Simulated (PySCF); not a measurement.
# C6H8ClF: a tour of settings, part 2 of 2

PySCF 2.14.0. Atoms count from 0. Earlier steps stand in the parts before.

## Step 6: Spin-spin couplings: PW91/6-31++G**

The job: settings as JSON, then the geometry in Å.

```
{"job": {"kind": "j", "xc": "PW91", "basis": "6-31++G**", "scf": {"damp": 0.1, "guess": "atom"}}, "charge": 0, "multiplicity": 1}
C      2.422389     0.673579     0.132663
C      1.539194    -0.272069    -0.124431
C      0.346549    -0.573708     0.736762
C     -0.924715    -0.377388    -0.044113
C     -1.710124    -1.361713    -0.450896
C     -1.231457     1.056824    -0.348466
F     -2.200116     1.201962    -1.286412
Cl    -1.801986     1.880960     1.147957
H      2.344581     1.301017     1.005866
H      3.265503     0.856219    -0.511423
H      1.633054    -0.890784    -1.007394
H      0.396153    -1.610507     1.074945
H      0.345506     0.082350     1.609592
H     -1.477301    -2.389380    -0.233410
H     -2.605885    -1.176781    -1.018032
H     -0.348944     1.608365    -0.694621
```

Method: PW91/6-31++G** indirect spin-spin coupling, non-relativistic, gas phase.

Log:

```text
damping 0.10 in the first 6 cycles
final grid: 133576 points
cycle   1  E = -792.5504367062  dE =  1.988e+00  |g| = 1.604e+00  |ddm| = 1.127e+01
cycle   2  E = -791.7347632733  dE =  8.157e-01  |g| = 2.270e+00  |ddm| = 6.080e+01
cycle   3  E = -784.0336731843  dE =  7.701e+00  |g| = 4.473e+00  |ddm| = 4.722e+01
cycle   4  E = -669.1438637866  dE =  1.149e+02  |g| = 1.262e+01  |ddm| = 4.623e+03
cycle   5  E = -460.5636253639  dE =  2.086e+02  |g| = 1.653e+01  |ddm| = 4.536e+03
cycle   6  E = -452.4306969084  dE =  8.133e+00  |g| = 1.246e+01  |ddm| = 1.682e+03
cycle   7  E = -261.0111364956  dE =  1.914e+02  |g| = 2.199e+01  |ddm| = 1.480e+03
cycle   8  E = -679.4738548723  dE = -4.185e+02  |g| = 1.167e+01  |ddm| = 3.552e+02
cycle   9  E = -747.3391022037  dE = -6.787e+01  |g| = 8.436e+00  |ddm| = 9.758e+02
cycle  10  E = -753.8198327614  dE = -6.481e+00  |g| = 8.135e+00  |ddm| = 9.654e+02
cycle  11  E = -784.9274148651  dE = -3.111e+01  |g| = 4.818e+00  |ddm| = 1.504e+02
cycle  12  E = -790.4261553838  dE = -5.499e+00  |g| = 2.612e+00  |ddm| = 6.394e+01
cycle  13  E = -792.6135562646  dE = -2.187e+00  |g| = 1.610e+00  |ddm| = 3.712e+01
cycle  14  E = -793.0955141518  dE = -4.820e-01  |g| = 8.638e-01  |ddm| = 1.819e+01
cycle  15  E = -793.2476952514  dE = -1.522e-01  |g| = 4.591e-01  |ddm| = 4.915e+00
cycle  16  E = -793.2932935457  dE = -4.560e-02  |g| = 1.417e-01  |ddm| = 1.007e+00
cycle  17  E = -793.2988545607  dE = -5.561e-03  |g| = 5.731e-02  |ddm| = 1.248e+00
cycle  18  E = -793.2994734587  dE = -6.189e-04  |g| = 2.794e-02  |ddm| = 4.816e-01
cycle  19  E = -793.2996517855  dE = -1.783e-04  |g| = 8.414e-03  |ddm| = 1.574e-01
cycle  20  E = -793.2996638241  dE = -1.204e-05  |g| = 4.301e-03  |ddm| = 5.620e-02
cycle  21  E = -793.2996682542  dE = -4.430e-06  |g| = 1.584e-03  |ddm| = 1.625e-02
cycle  22  E = -793.2996688216  dE = -5.674e-07  |g| = 6.267e-04  |ddm| = 1.580e-02
cycle  23  E = -793.2996689093  dE = -8.775e-08  |g| = 1.399e-04  |ddm| = 3.458e-03
cycle  24  E = -793.2996689119  dE = -2.614e-09  |g| = 9.610e-05  |ddm| = 9.343e-04
cycle  25  E = -793.2996689123  dE = -3.818e-10  |g| = 8.270e-05  |ddm| = 3.947e-04
cycle  26  E = -793.2996689142  dE = -1.852e-09  |g| = 8.375e-06  |ddm| = 2.502e-04
cycle  27  E = -793.2996689142  dE = -1.683e-11  |g| = 3.955e-06  |ddm| = 1.231e-04
converged SCF energy = -793.2996689142

Indirect spin-spin couplings (Hz)
  i      j    bonds     total        FC       PSO       DSO        SD
  0 C    1 C    1     80.626    88.516    -8.043     0.153         -
  0 C    2 C    2      0.081     0.418    -0.309    -0.028         -
  0 C    3 C    3      3.485     3.453     0.057    -0.024         -
  0 C    4 C    4      0.278     0.288     0.053    -0.063         -
  0 C    8 H    1    166.198   165.273     0.256     0.669         -
  0 C    9 H    1    164.395   163.480     0.299     0.616         -
  0 C   10 H    2     -0.240     1.429    -1.145    -0.524         -
  0 C   11 H    3      6.733     6.940     0.161    -0.368         -
  0 C   12 H    3      5.359     5.602    -0.333     0.091         -
  0 C   14 H    5      0.215     0.288     0.184    -0.257         -
  0 C   15 H    5      0.247     0.060    -0.161     0.347         -
  1 C    2 C    1     51.766    52.607    -1.085     0.245         -
  1 C    3 C    2     -3.938    -3.772    -0.248     0.082         -
  1 C    4 C    3      3.153     3.108     0.068    -0.023         -
  1 C    5 C    3      0.923     0.880    -0.033     0.075         -
  1 C    8 H    2     -2.940    -1.095    -1.366    -0.480         -
  1 C    9 H    2     -1.453     0.314    -1.248    -0.518         -
  1 C   10 H    1    165.729   164.794     0.022     0.913         -
  1 C   11 H    2     -6.872    -6.844     0.013    -0.040         -
  1 C   12 H    2     -4.452    -4.236    -0.180    -0.036         -
  1 C   13 H    4     -1.417    -1.383     0.011    -0.046         -
  1 C   14 H    4     -1.505    -1.437     0.164    -0.232         -
  2 C    3 C    1     53.716    54.500    -1.082     0.299         -
  2 C    4 C    2      0.259     0.551    -0.276    -0.015         -
  2 C    5 C    2      3.843     3.817    -0.061     0.087         -
  2 C    6 F    3      1.649     1.531    -0.233    -0.247     0.597
  2 C    8 H    3      6.382     6.475    -0.163     0.069         -
  2 C    9 H    3      9.687     9.907     0.216    -0.436         -
  2 C   10 H    2      4.308     4.436     0.013    -0.141         -
  2 C   11 H    1    149.799   148.113     0.688     0.999         -
  2 C   12 H    1    149.158   147.493     0.593     1.072         -
  2 C   13 H    3      5.089     5.158    -0.146     0.077         -
  2 C   14 H    3      7.893     8.092     0.220    -0.419         -
  2 C   15 H    3      1.151     1.015    -0.097     0.233         -
  3 C    4 C    1     87.010    94.605    -7.830     0.234         -
  3 C    5 C    1     64.985    66.325    -1.713     0.373         -
  3 C    6 F    2     12.249    14.144    -2.788     0.118     0.775
  3 C    8 H    4     -1.137    -1.106     0.030    -0.061         -
  3 C    9 H    4     -1.141    -1.086     0.145    -0.201         -
  3 C   10 H    3      1.549     1.413    -0.055     0.191         -
  3 C   11 H    2     -4.716    -4.552    -0.242     0.078         -
  3 C   12 H    2     -6.181    -6.270    -0.061     0.150         -
  3 C   13 H    2     -0.835     0.885    -1.405    -0.315         -
  3 C   14 H    2     -3.169    -1.435    -1.445    -0.289         -
  3 C   15 H    2      0.546     0.590    -0.202     0.158         -
  4 C    5 C    2      0.311     0.174     0.117     0.020         -
  4 C    6 F    3      7.101     8.194    -1.275     0.092     0.090
  4 C    9 H    5      0.351     0.413     0.165    -0.227         -
  4 C   10 H    4     -0.212    -0.243    -0.006     0.038         -
  4 C   11 H    3      4.944     5.174    -0.328     0.098         -
  4 C   12 H    3      5.708     5.883     0.180    -0.355         -
  4 C   13 H    1    169.253   168.351     0.165     0.737         -
  4 C   14 H    1    169.072   168.206     0.081     0.785         -
  4 C   15 H    3      3.576     3.688     0.275    -0.387         -
  5 C    6 F    1   -259.444  -259.557    -9.420     1.138     8.395
  5 C   11 H    3      7.134     7.143     0.265    -0.274         -
  5 C   12 H    3      2.923     2.677    -0.095     0.341         -
  5 C   13 H    3      7.831     7.914     0.285    -0.367         -
  5 C   14 H    3      4.328     4.243    -0.034     0.118         -
  5 C   15 H    1    192.701   191.772    -0.554     1.483         -
  6 F    8 H    6     -0.470    -0.057     0.131    -0.595     0.051
  6 F    9 H    6     -0.345    -0.073     0.284    -0.575     0.019
  6 F   11 H    4      3.950     4.669     0.496    -1.283     0.068
  6 F   12 H    4     -2.945    -1.735    -0.136    -1.113     0.039
  6 F   13 H    4      3.326     3.676     0.894    -1.282     0.038
  6 F   14 H    4      2.092     2.225    -1.578     1.486    -0.041
  6 F   15 H    2     42.585    43.862     1.918    -0.430    -2.765
  8 H    9 H    2     -2.015    -1.278     2.691    -3.428         -
  8 H   10 H    3     13.869    15.399     1.684    -3.214         -
  8 H   11 H    4     -2.597    -2.265     0.724    -1.056         -
  8 H   12 H    4      0.167    -0.478    -1.280     1.924         -
  8 H   13 H    6     -0.235     0.019     0.586    -0.840         -
  8 H   14 H    6     -0.296     0.020     0.653    -0.968         -
  8 H   15 H    6      0.493     0.050    -0.704     1.148         -
  9 H   10 H    3      9.123     9.595     0.147    -0.619         -
  9 H   11 H    4     -2.436    -1.921     1.055    -1.570         -
  9 H   12 H    4     -0.556    -0.018     0.979    -1.517         -
  9 H   13 H    6     -0.232     0.009     0.540    -0.780         -
  9 H   14 H    6     -0.214     0.067     0.597    -0.878         -
 10 H   11 H    3      3.363     3.352     0.365    -0.354         -
 10 H   12 H    3      8.628     9.467     1.799    -2.638         -
 10 H   13 H    5      0.216     0.089    -0.190     0.316         -
 10 H   15 H    5      0.330     0.070    -0.222     0.481         -
 11 H   12 H    2    -13.436   -13.239     1.597    -1.795         -
 11 H   14 H    4     -0.265     0.264     0.964    -1.493         -
 11 H   15 H    4     -0.692    -0.344     1.110    -1.458         -
 12 H   13 H    4     -1.755    -1.431     0.809    -1.134         -
 12 H   14 H    4     -1.110    -0.597     1.085    -1.598         -
 13 H   14 H    2     -2.658    -2.016     2.530    -3.172         -
 13 H   15 H    4     -0.964    -0.458     1.147    -1.653         -
 14 H   15 H    4     -1.575    -1.135     1.039    -1.479         -
```

Run time: 2 min. Hardware: 1 thread of Arm Neoverse N1, shared host; peak memory 0.74 GiB.

This basis has no tight s functions, so the Fermi-contact terms are rough.

Couplings of 1 Hz or more over one to four bonds, nine at most for each number (isotopes 13C, 19F, 1H):

```csv
pair,bonds,J (Hz),Fermi contact (Hz),dihedral (°)
C5–F6,1,-259.4,-259.6,–
C5–H15,1,192.7,191.8,–
C4–H13,1,169.3,168.4,–
C4–H14,1,169.1,168.2,–
C0–H8,1,166.2,165.3,–
C1–H10,1,165.7,164.8,–
C0–H9,1,164.4,163.5,–
C2–H11,1,149.8,148.1,–
C2–H12,1,149.2,147.5,–
F6–H15,2,42.6,43.9,–
H11–H12,2,-13.4,-13.2,–
C3–F6,2,12.2,14.1,–
C1–H11,2,-6.9,-6.8,–
C3–H12,2,-6.2,-6.3,–
C3–H11,2,-4.7,-4.6,–
C1–H12,2,-4.5,-4.2,–
C2–H10,2,4.3,4.4,–
C1–C3,2,-3.9,-3.8,–
H8–H10,3,13.9,15.4,180
C2–H9,3,9.7,9.9,180
H9–H10,3,9.1,9.6,-1
H10–H12,3,8.6,9.5,179
C2–H14,3,7.9,8.1,-179
C5–H13,3,7.8,7.9,180
C5–H11,3,7.1,7.1,169
C4–F6,3,7.1,8.2,-13
C0–H11,3,6.7,6.9,-121
F6–H11,4,4.0,4.7,–
F6–H13,4,3.3,3.7,–
F6–H12,4,-2.9,-1.7,–
H8–H11,4,-2.6,-2.3,–
H9–H11,4,-2.4,-1.9,–
F6–H14,4,2.1,2.2,–
H12–H13,4,-1.8,-1.4,–
H14–H15,4,-1.6,-1.1,–
C1–H14,4,-1.5,-1.4,–
```

The spin-dipole term was solved for some atoms only; pairs without it lack that part.

The response was solved for the nuclei of C, F, H alone, so couplings that need other nuclei can be missing.

Quadrupole couplings from the field gradients of the same density:

```csv
atom,isotope,eQq/h (MHz),η
Cl7,35Cl,-67.0,0.09
```

Joined with the shifts from before (PBE0/pcSseg-1, unscaled), the couplings predict the line list below for 400 MHz. Couplings to quadrupolar nuclei are left out.

1H NMR δ 6.78 (dt, J = 42.6, 1.3 Hz, 1H), 5.91 (m, 1H), 5.85 (ddt, J = 2.7, 2.1, 1.3 Hz, 1H), 5.59 (m, 1H), 5.55 (dt, J = 13.9, 2.3 Hz, 1H), 5.42 (dt, J = 9.1, 2.2 Hz, 1H), 3.10 (m, 1H), 3.09 (m, 1H).

## Step 7: Run by run: NMR shifts

Shifts (ppm) of some atoms, chosen among heavy atoms and hydrogens apart, with basis size and wall time:

```csv
run,C3,C1,C0,C4,H15,H8,F6,functions,time
PBE0/pcSseg-1,152.8,145.8,125.2,120.6,6.78,5.55,-168.0,183,42 s
PBE/pcseg-1,151.7,141.5,120.3,115.9,6.92,5.52,-175.8,156,46 s
PBE/3-21G,127.7,120.1,106.4,102.8,7.26,5.74,-183.0,92,18 s
```

## Step 8: What came out

What follows sums up all 2 parts.

| quantity | value |
| --- | --- |
| 13C shifts against TMS (PBE0/pcSseg-1) | 152.8, 145.8, 125.2, 120.6, 108.6, 44.4 ppm |
| 1H shifts against TMS (PBE0/pcSseg-1) | 6.78, 5.91, 5.85, 5.59, 5.55, 5.42, 3.10, 3.09 ppm |
| 19F shifts against CFCl3 (PBE0/pcSseg-1) | -168.0 ppm |
| 35Cl shifts against HCl (PBE0/pcSseg-1) | 274 ppm |
| lowest singlet (PBE0/def2-SVPD) | 5.99 eV (207 nm), f = 0.089 |
| brightest single state of those computed | state 2, 6.38 eV, f = 0.136 |
| lowest triplet | 4.15 eV |
| largest coupling of the table (PW91/6-31++G**) | 1J(C,F) C5–F6, -259.4 Hz |
| range of the shift of C1 | 120.1 to 145.8 ppm |

In words: Single values in the summary come from the first sound run of each kind (PBE0/pcSseg-1; PBE0/def2-SVPD; PW91/6-31++G**), which need not be the best level. H15 (hydrogen on an allylic sp3 CH bonded to Cl and F) lies farthest downfield among hydrogen, at 6.78 ppm; its carbon carries Cl and F, hence the downfield position. At PBE0/pcSseg-1: The widest tensor belongs to Cl7: span 617 ppm, with a paramagnetic part of -471 ppm. The lowest singlet, at 5.99 eV, is HOMO→LUMO 0.73, HOMO−1→LUMO 0.18 and is bright; of the 6 states computed, the strongest absorption comes from state 2 at 6.38 eV (the last state computed absorbs too, and its partners may lie past the list). The lowest triplet lies 1.84 eV below the lowest singlet (triplets in Tamm-Dancoff, singlets in full TDDFT). In the run at PW91/6-31++G**, the largest coupling of the table is C5–F6, -259.4 Hz, of which the Fermi-contact term gives -259.6 Hz. Couplings across rotatable bonds belong to this one conformer; where others are populated, the observed values are averages. Among the atoms with a shift in every run: Across the 3 runs the shift of C1 moves most, between 120.1 (PBE/3-21G) and 145.8 ppm (PBE0/pcSseg-1). Couplings from bases without tight functions are rough.
